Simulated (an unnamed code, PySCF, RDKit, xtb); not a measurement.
# Which structure has the formula CH2AlLiO?, part 2 of 2

Only the formula CH2AlLiO is given. Aim: find the structure of lowest free energy at 298.15 K, then its properties.

xtb, the unnamed code and PySCF; isolated molecules. Earlier steps stand in the parts before.

## Step 11: Putting it together

Energies in kcal/mol from c703a; G adds the thermal terms to the CCSD(T)/def2-TZVPP energy.

```csv
label,SMILES,spin,B3LYP/6-31G*,HF/def2-TZVPP,MP2/def2-TZVPP,CCSD(T)/def2-TZVPP,G,share at equilibrium,T1
c703a,[Li][O][Al+][CH2-],singlet,0.0,0.0,0.0,0.0,0.0,100.0 %,0.017
c286a,[Li]1[CH2]2[Al][O]12 ‡,singlet,0.3,3.5,11.1,7.4,9.9,< 0.1 %,0.015
c335a,[Li][O]1[CH2][Al]1 ‡,singlet,-1.3,4.0,11.0,7.3,10.7,< 0.1 %,0.017
```

‡ marks the bonded skeleton alone, with all bonds drawn single: no Lewis structure was assigned that passes a check against the bond lengths.

Lowest found: c703a, `[Li][O][Al+][CH2-]`, a singlet of point group Cs. Bond lengths: C1–Al2 1.841 Å, Al2–O4 1.673 Å, Li3–O4 1.652 Å, C1–H5 1.095 Å, C1–H6 1.095 Å. Angles: C1–Al2–O4 154.3°, Al2–O4–Li3 152.3°, Al2–C1–H5 115.7°, Al2–C1–H6 115.7°, H5–C1–H6 110.5°.

```xyz
6

C     2.4729    0.5727   -1.2119
Al    1.3153    1.5089   -2.2950
Li   -1.8480    1.9348   -2.7820
O    -0.1976    1.9778   -2.8351
H     3.0847   -0.1843   -1.7137
H     3.0881    1.1790   -0.5388
```

## Step 12: Density, orbitals and dipole (PBE0/def2-TZVPD)

Contents of input.yaml:

```yaml
crystal:
  periodic: [false, false, false]
  atoms:
    - symbol: C
      position_ang: [2.472937, 0.572693, -1.211903]
    - symbol: Al
      position_ang: [1.315334, 1.508887, -2.295043]
    - symbol: Li
      position_ang: [-1.848037, 1.934800, -2.781985]
    - symbol: O
      position_ang: [-0.197577, 1.977783, -2.835138]
    - symbol: H
      position_ang: [3.084671, -0.184287, -1.713659]
    - symbol: H
      position_ang: [3.088070, 1.178991, -0.538844]
basis:
  gaussian:
    orbitals: def2-TZVPD
hamiltonian:
  xc: {name: PBE0}
output:
  forces: true
  orbitals: {seedname: orbitals}
```

On the command line:

```bash
dft run input.yaml --threads 1 --pin off --max-ram 2610MiB --events-out events.jsonl --progress --plain --runs-dir runs
```

What it wrote, shortened:

```text
Warning: RAYON_NUM_THREADS=1 ignored (pool sized by the plan → 1); use --threads N
Functional definition: PBE0
  name "PBE0"
[...]
919 factors; their error is unknown
[...]
mean field -9912.79572183 eV, -364.2885236429 hartree, gradient 1.0e-5 eV, S^2 0.000000; 0 other end points of the search recorded, 0 dependent functions left out
[...]
reference -9912.79576422 eV, -364.2885252007 hartree; 16, 16 occupied and 139, 139 virtual orbitals, 919 factors
Total energy: -9912.79576422 eV, -364.2885252007 hartree
Atom 0 at     2.472937     0.572693    -1.211903 Å, force     0.013827     0.143757    -0.166780 eV/Å
Atom 1 at     1.315334     1.508887    -2.295043 Å, force    -0.603904    -0.034874     0.042071 eV/Å
Atom 2 at    -1.848037     1.934800    -2.781985 Å, force     0.146667     0.036092    -0.042053 eV/Å
Atom 3 at    -0.197577     1.977783    -2.835138 Å, force     0.526212    -0.177982     0.204867 eV/Å
Atom 4 at     3.084671    -0.184287    -1.713659 Å, force    -0.041278     0.051449     0.011058 eV/Å
Atom 5 at     3.088070     1.178991    -0.538844 Å, force    -0.041526    -0.018442    -0.049164 eV/Å
Dipole moment:    -1.698485     0.370527    -0.426193 e Å
```

It took 8.1 s on 1 thread of Intel Xeon at 2.50GHz (Skylake/Cascade Lake), shared host.

## Step 13: Frequencies after a tight-binding relaxation (GFN2-xTB)

Contents of start.xyz:

```xyz
6
c703a
C      2.472937     0.572693    -1.211903
Al     1.315334     1.508887    -2.295043
Li    -1.848037     1.934800    -2.781985
O     -0.197577     1.977783    -2.835138
H      3.084671    -0.184287    -1.713659
H      3.088070     1.178991    -0.538844
```

On the command line:

```bash
xtb start.xyz --gfn 2 --ohess tight
```

What it wrote, shortened:

```text
* xtb version 6.7.1
[...]
          :  # basis functions                  24          :
[...]
          :  # electrons                        16          :
[...]
          :  Hamiltonian                  GFN2-xTB          :
[...]
          :  net charge                          0          :
          :  unpaired electrons                  0          :
[...]
   *** convergence criteria satisfied after 14 iterations ***
[...]
   *** GEOMETRY OPTIMIZATION CONVERGED AFTER 18 ITERATIONS ***
[...]
   *** convergence criteria satisfied after 3 iterations ***
[...]
         ::                     SUMMARY                     ::
         :::::::::::::::::::::::::::::::::::::::::::::::::::::
         :: total energy              -8.583411051392 Eh    ::
         :: gradient norm              0.000170257433 Eh/a0 ::
         :: HOMO-LUMO gap              2.020795348532 eV    ::
         ::.................................................::
         :: SCC energy                -8.659640878424 Eh    ::
         :: -> isotropic ES            0.082674158845 Eh    ::
         :: -> anisotropic ES          0.014553172705 Eh    ::
         :: -> anisotropic XC         -0.008082475052 Eh    ::
         :: -> dispersion             -0.002439737962 Eh    ::
         :: repulsion energy           0.076229827033 Eh    ::
         :: add. restraining           0.000000000000 Eh    ::
         :: total charge              -0.000000000000 e     ::
         :::::::::::::::::::::::::::::::::::::::::::::::::::::
[...]
         8        2.0000           -0.2997669              -8.1571 (HOMO)
         9                         -0.2255043              -6.1363 (LUMO)
[...]
     #   Z          covCN         q      C6AA      α(0)
     1   6 C        2.688    -0.257    34.954     9.676
     2  13 Al       1.875     0.255   187.677    33.348
     3   3 Li       0.945     0.573    34.181    17.894
     4   8 O        1.397    -0.592    25.296     6.773
     5   1 H        0.928     0.010     2.890     2.658
     6   1 H        0.928     0.010     2.889     2.658
[...]
          | TOTAL ENERGY               -8.583411051347 Eh   |
          | TOTAL ENTHALPY             -8.550718323545 Eh   |
          | TOTAL FREE ENERGY          -8.585592691559 Eh   |
          | GRADIENT NORM               0.000170056124 Eh/α |
[...]
```

## Step 14: Electronic excitations (TD-PBE0/def2-SVPD)

An in-house driver calls PySCF's response routines at TD-PBE0/def2-SVPD; it has no typed input.

What it wrote:

```text
coarse grid: 6112 points
cycle   1  E = -363.7208685065  dE =  2.017e-01  |g| = 1.114e+00  |ddm| = 2.870e+00
cycle   2  E = -362.0861287763  dE =  1.635e+00  |g| = 2.650e+00  |ddm| = 6.768e+00
cycle   3  E = -363.9829725458  dE = -1.897e+00  |g| = 3.263e-01  |ddm| = 5.315e+00
cycle   4  E = -363.9754637061  dE =  7.509e-03  |g| = 3.526e-01  |ddm| = 8.780e-01
cycle   5  E = -364.0145200377  dE = -3.906e-02  |g| = 1.832e-02  |ddm| = 6.801e-01
cycle   6  E = -364.0146134802  dE = -9.344e-05  |g| = 5.988e-03  |ddm| = 4.803e-02
cycle   7  E = -364.0146249244  dE = -1.144e-05  |g| = 1.320e-03  |ddm| = 1.263e-02
cycle   8  E = -364.0146254612  dE = -5.369e-07  |g| = 2.936e-04  |ddm| = 4.450e-03
final grid: 55904 points
cycle   9  E = -364.0725384112  dE = -1.038e-04  |g| = 1.306e-02  |ddm| = 4.675e-02
cycle  10  E = -364.0723892506  dE =  1.492e-04  |g| = 2.848e-02  |ddm| = 3.791e-02
cycle  11  E = -364.0725757827  dE = -1.865e-04  |g| = 1.130e-03  |ddm| = 2.835e-02
cycle  12  E = -364.0725760281  dE = -2.454e-07  |g| = 7.041e-04  |ddm| = 2.853e-03
cycle  13  E = -364.0725761856  dE = -1.575e-07  |g| = 1.797e-04  |ddm| = 1.696e-03
cycle  14  E = -364.0725761946  dE = -9.034e-09  |g| = 3.023e-05  |ddm| = 5.220e-04
cycle  15  E = -364.0725761950  dE = -3.436e-10  |g| = 5.393e-06  |ddm| = 7.945e-05
converged SCF energy = -364.0725761950

Static polarisability (au): isotropic 64.999, principal 48.983 60.859 85.155

Singlet excitations
state   eV       nm        f      main configurations
  1   2.2476    551.6   0.02134   H->L 0.92
  2   2.8897    429.1   0.05791   H->L+1 0.89
  3   3.5389    350.3   0.01326   H->L+4 0.60, H->L+2 0.39
  4   4.0448    306.5   0.00431   H->L+3 0.99
  5   4.0710    304.6   0.00119   H->L+2 0.61, H->L+4 0.39
  6   4.7976    258.4   0.01579   H->L+5 0.85
  7   5.0503    245.5   0.04284   H->L+6 0.53, H->L+7 0.32
  8   5.1764    239.5   0.02025   H->L+6 0.42, H->L+7 0.33, H-1->L 0.21

Triplet excitations (Tamm-Dancoff, eV): 1.3854 2.4758 3.1750
```

The roots found:

```
excited state  energy (eV)  strength
            1        2.248    0.0213
            2        2.890    0.0579
            3        3.539    0.0133
            4        4.045    0.0043
            5        4.071    0.0012
            6        4.798    0.0158
            7        5.050    0.0428
            8        5.176    0.0203
```

## Step 15: NMR shieldings (GIAO PBE0/pcSseg-1)

An in-house driver calls PySCF's response routines at GIAO PBE0/pcSseg-1; it has no typed input.

What it wrote:

```text
coarse grid: 6112 points
cycle   1  E = -363.8758757936  dE =  2.306e-01  |g| = 1.168e+00  |ddm| = 2.262e+00
cycle   2  E = -361.7257431307  dE =  2.150e+00  |g| = 2.824e+00  |ddm| = 2.838e+00
cycle   3  E = -364.1364735569  dE = -2.411e+00  |g| = 3.888e-01  |ddm| = 2.449e+00
cycle   4  E = -364.1209260423  dE =  1.555e-02  |g| = 4.298e-01  |ddm| = 6.771e-01
cycle   5  E = -364.1773804655  dE = -5.645e-02  |g| = 3.115e-02  |ddm| = 3.895e-01
cycle   6  E = -364.1776372369  dE = -2.568e-04  |g| = 9.888e-03  |ddm| = 5.758e-02
cycle   7  E = -364.1776615336  dE = -2.430e-05  |g| = 1.888e-03  |ddm| = 1.212e-02
cycle   8  E = -364.1776624697  dE = -9.361e-07  |g| = 3.748e-04  |ddm| = 1.772e-03
final grid: 55904 points
cycle   9  E = -364.2075898062  dE = -9.767e-05  |g| = 1.452e-02  |ddm| = 2.163e-02
cycle  10  E = -364.2074177494  dE =  1.721e-04  |g| = 3.155e-02  |ddm| = 2.720e-02
cycle  11  E = -364.2076313876  dE = -2.136e-04  |g| = 1.486e-03  |ddm| = 2.084e-02
cycle  12  E = -364.2076318139  dE = -4.263e-07  |g| = 9.651e-04  |ddm| = 2.526e-03
cycle  13  E = -364.2076321002  dE = -2.864e-07  |g| = 1.345e-04  |ddm| = 1.045e-03
cycle  14  E = -364.2076321050  dE = -4.803e-09  |g| = 3.274e-05  |ddm| = 1.654e-04
cycle  15  E = -364.2076321053  dE = -3.159e-10  |g| = 5.652e-06  |ddm| = 4.791e-05
converged SCF energy = -364.2076321053

GIAO shielding tensors (ppm)
atom      isotropic    diamagn.    paramagn.     s11        s22        s33       span
  0 C      197.754     246.470     -48.716    177.372    191.216    224.675     47.304
  1 Al     354.384     795.883    -441.499    195.228    242.721    625.203    429.975
  2 Li      89.329     100.079     -10.750     80.585     80.893    106.508     25.923
  3 O      209.396     396.305    -186.909     89.591    205.315    333.282    243.691
  4 H       31.002      29.329       1.673     26.892     28.329     37.784     10.892
  5 H       31.002      29.766       1.236     26.892     28.328     37.785     10.893
```

Isotropic shieldings, averaged over atoms that the bond graph makes equivalent (absolute, not shifts):

```
 atoms  shielding (ppm)
    C1            197.8
   Al2            354.4
   Li3             89.3
    O4            209.4
H5, H6            31.00
```

## Step 16: The cation at the same geometry (PBE0/def2-TZVPD)

Contents of input.yaml:

```yaml
crystal:
  periodic: [false, false, false]
  atoms:
    - {symbol: C, position_ang: [2.472937, 0.572693, -1.211903]}
    - {symbol: Al, position_ang: [1.315334, 1.508887, -2.295043]}
    - {symbol: Li, position_ang: [-1.848037, 1.934800, -2.781985]}
    - {symbol: O, position_ang: [-0.197577, 1.977783, -2.835138]}
    - {symbol: H, position_ang: [3.084671, -0.184287, -1.713659]}
    - {symbol: H, position_ang: [3.088070, 1.178991, -0.538844]}
basis:
  gaussian: {orbitals: def2-TZVPD}
total_charge: 1
magnetization: {spin_polarized: true, initial_magnetization: 1}
hamiltonian: {xc: pbe0}
```

On the command line:

```bash
dft run input.yaml --threads 1 --pin off --max-ram 2610MiB --events-out events.jsonl --progress --plain --runs-dir runs
```

What it wrote:

```text
Warning: RAYON_NUM_THREADS=1 ignored (pool sized by the plan → 1); use --threads N
[... 2 set-up lines as earlier in the session ...]
  parameter a = 0.25
  parameter kappa = 0.804
  parameter beta = 0.06672455060314922
  exchange = (1 - a)*pbe_x(kappa = kappa, mu = beta*pi^2/3) + a*exact_x
  correlation = pbe_c(beta = beta)
919 factors; their error is unknown
mean field evaluation 1: about -9882.0584 eV, gradient 8.2e1 eV
mean field evaluation 2: about -9732.5758 eV, gradient 1.4e2 eV
mean field evaluation 4: about -9904.2413 eV, gradient 2.1e1 eV
mean field evaluation 8: about -9906.5031 eV, gradient 1.7e-1 eV
mean field evaluation 16: about -9906.5159 eV, gradient 3.4e-4 eV
mean field -9906.51591293 eV, -364.0577449226 hartree, gradient 2.9e-5 eV, S^2 0.754171; 0 other end points of the search recorded, 0 dependent functions left out
reference -9906.51594648 eV, -364.0577461553 hartree; 16, 15 occupied and 139, 140 virtual orbitals, 919 factors
Total energy: -9906.51594648 eV, -364.0577461553 hartree
```

It took 12 s on 1 thread of Intel Xeon at 2.50GHz (Skylake/Cascade Lake), shared host; peak memory 0.39 GiB.

Difference from the parent: 6.28 eV.

## Step 17: The anion at the same geometry (PBE0/def2-TZVPD)

Edit input.yaml of step 16 so:

```diff
@@ -11,4 +11,5 @@
   gaussian: {orbitals: def2-TZVPD}
-total_charge: 1
+total_charge: -1
 magnetization: {spin_polarized: true, initial_magnetization: 1}
 hamiltonian: {xc: pbe0}
+scf: {lower_state_search: "off"}
```

On the command line:

```bash
dft run input.yaml --threads 1 --pin off --max-ram 2610MiB --events-out events.jsonl --progress --plain --runs-dir runs
```

What it wrote, shortened:

```text
Warning: RAYON_NUM_THREADS=1 ignored (pool sized by the plan → 1); use --threads N
[... 2 set-up lines as earlier in the session ...]
[...]
919 factors; their error is unknown
[...]
mean field -9913.48663792 eV, -364.3139143409 hartree, gradient 3.1e-6 eV, S^2 0.750294; 0 other end points of the search recorded, 0 dependent functions left out
reference -9913.48667690 eV, -364.3139157736 hartree; 17, 16 occupied and 138, 139 virtual orbitals, 919 factors
Total energy: -9913.48667690 eV, -364.3139157736 hartree
Checks for a lower state left out: stability, starts, cluster_reference, orbital_swaps, neighbouring_geometries, increment
```

Wall time 11 s (1 thread of Intel Xeon at 2.50GHz (Skylake/Cascade Lake), shared host); peak memory 0.39 GiB.

Parent less the species with the added electron: 0.69 eV.

## Step 18: The triplet at the same geometry (PBE0/def2-TZVPD)

Edit input.yaml of step 17 so:

```diff
@@ -11,5 +11,3 @@
   gaussian: {orbitals: def2-TZVPD}
-total_charge: -1
-magnetization: {spin_polarized: true, initial_magnetization: 1}
+magnetization: {spin_polarized: true, initial_magnetization: 2}
 hamiltonian: {xc: pbe0}
-scf: {lower_state_search: "off"}
```

On the command line:

```bash
dft run input.yaml --threads 1 --pin off --max-ram 2610MiB --events-out events.jsonl --progress --plain --runs-dir runs
```

What it wrote, shortened:

```text
Warning: RAYON_NUM_THREADS=1 ignored (pool sized by the plan → 1); use --threads N
[... 7 set-up lines as earlier in the session ...]
919 factors; their error is unknown
mean field evaluation 1: about -9897.4962 eV, gradient 6.0e1 eV
mean field evaluation 2: about -9749.0778 eV, gradient 1.3e2 eV
mean field evaluation 4: about -9910.3650 eV, gradient 1.4e1 eV
mean field evaluation 8: about -9911.4350 eV, gradient 1.5e-1 eV
mean field evaluation 16: about -9911.4491 eV, gradient 2.2e-4 eV
mean field -9911.44906995 eV, -364.2390350992 hartree, gradient 2.7e-5 eV, S^2 2.007613; 1 other end points of the search recorded, 0 dependent functions left out
reference -9911.44912647 eV, -364.2390371761 hartree; 17, 15 occupied and 138, 140 virtual orbitals, 919 factors
Total energy: -9911.44912647 eV, -364.2390371761 hartree
```

Run time: 17 s. Hardware: 1 thread of Intel Xeon at 2.50GHz (Skylake/Cascade Lake), shared host; peak memory 0.39 GiB.

It lies 1.35 eV above the singlet.

## Step 19: Stability of the closed-shell solution (PBE0/def2-SVP)

Contents of run.py:

```python
# [Li][O][Al+][CH2-]
from pyscf import gto, dft

mol = gto.M(
    atom=[
    ('C', (2.472937, 0.572693, -1.211903)),
    ('Al', (1.315334, 1.508887, -2.295043)),
    ('Li', (-1.848037, 1.934800, -2.781985)),
    ('O', (-0.197577, 1.977783, -2.835138)),
    ('H', (3.084671, -0.184287, -1.713659)),
    ('H', (3.088070, 1.178991, -0.538844)),
],
    verbose=3,
    spin=0,
    basis='def2-svp',
    max_memory=1860,
)

calc0 = dft.RKS(mol, xc='pbe0')
calc0 = calc0.density_fit(auxbasis='def2-universal-jkfit')
calc0.grids.level = 3
calc0.max_cycle = 100
calc0.kernel()
if not calc0.converged:
    calc0 = calc0.newton().run(calc0.mo_coeff, calc0.mo_occ)

e_final = calc0.e_tot
print('E(%s) = %.9f' % ('PBE0', e_final))
mo_i, mo_e, stable_i, stable_e = calc0.stability(internal=True, external=True, return_status=True)
print('stable: internal', stable_i, 'external', stable_e)
```

On the command line:

```bash
OMP_NUM_THREADS=1 python run.py
```

What it wrote:

```text
converged SCF energy = -364.058090323765
E(PBE0) = -364.058090324
<class 'pyscf.df.df_jk.DFRKS'> wavefunction is stable in the internal stability analysis
<class 'pyscf.df.df_jk.DFRKS'> wavefunction is stable in the real -> complex stability analysis
<class 'pyscf.df.df_jk.DFRKS'> wavefunction is stable in the RHF/RKS -> UHF/UKS stability analysis
stable: internal True external True
```

## Step 20: Results

The summary covers parts 1 to 2.

| quantity | value |
| --- | --- |
| lowest structure found | [Li][O][Al+][CH2-], singlet, Cs |
| next finalist | [Li]1[CH2]2[Al][O]12 ‡, singlet, 9.9 kcal/mol higher in G |
| share at equilibrium, among the finalists | 100.0 % |
| funnel | 67 starts, 43 minima at GFN2-xTB, 7 screening runs, 4 relaxed, 3 ranked |
| harmonic wavenumbers, lowest and highest (B3LYP/6-31G*) | 70 and 3151 cm⁻¹ |
| rotational constants, same geometry | 1.752, 0.1128, 0.1082 cm⁻¹ |
| dipole moment (PBE0/def2-TZVPD) | 8.60 D |
| HOMO energy (PBE0/def2-TZVPD) | -4.44 eV |
| LUMO energy (PBE0/def2-TZVPD) | -1.41 eV |
| HOMO–LUMO gap (PBE0/def2-TZVPD) | 3.03 eV |
| lowest excitation (TD-PBE0/def2-SVPD) | 2.25 eV (f = 0.021) |
| strongest of the states computed, same level | 2.89 eV (f = 0.058) |
| lowest triplet excitation, same level, Tamm-Dancoff | 1.39 eV |
| vertical ionisation energy | 6.28 eV |
| vertical electron affinity | 0.69 eV |
| vertical triplet less singlet | +1.35 eV |

**Reading.** `[Li][O][Al+][CH2-]` comes out lowest. Among the finalists first place is clear (9.9 kcal/mol); structures outside the list aren't covered. HF/def2-TZVPP and MP2/def2-TZVPP already put its bonding pattern lowest among the structures in one piece; B3LYP/6-31G* favours the singlet [Li][O]1[CH2][Al]1 ‡. The search is not exhaustive (a finite list of starts, one conformer a finalist), so a lower isomer can't be ruled out. Patterns outside the rules of the enumeration were met only by chance. Bonds to the alkali or alkaline-earth atom are largely ionic, and its place along soft bends is ill-defined.

‡ marks the bonded skeleton alone, with all bonds drawn single: no Lewis structure was assigned that passes a check against the bond lengths.
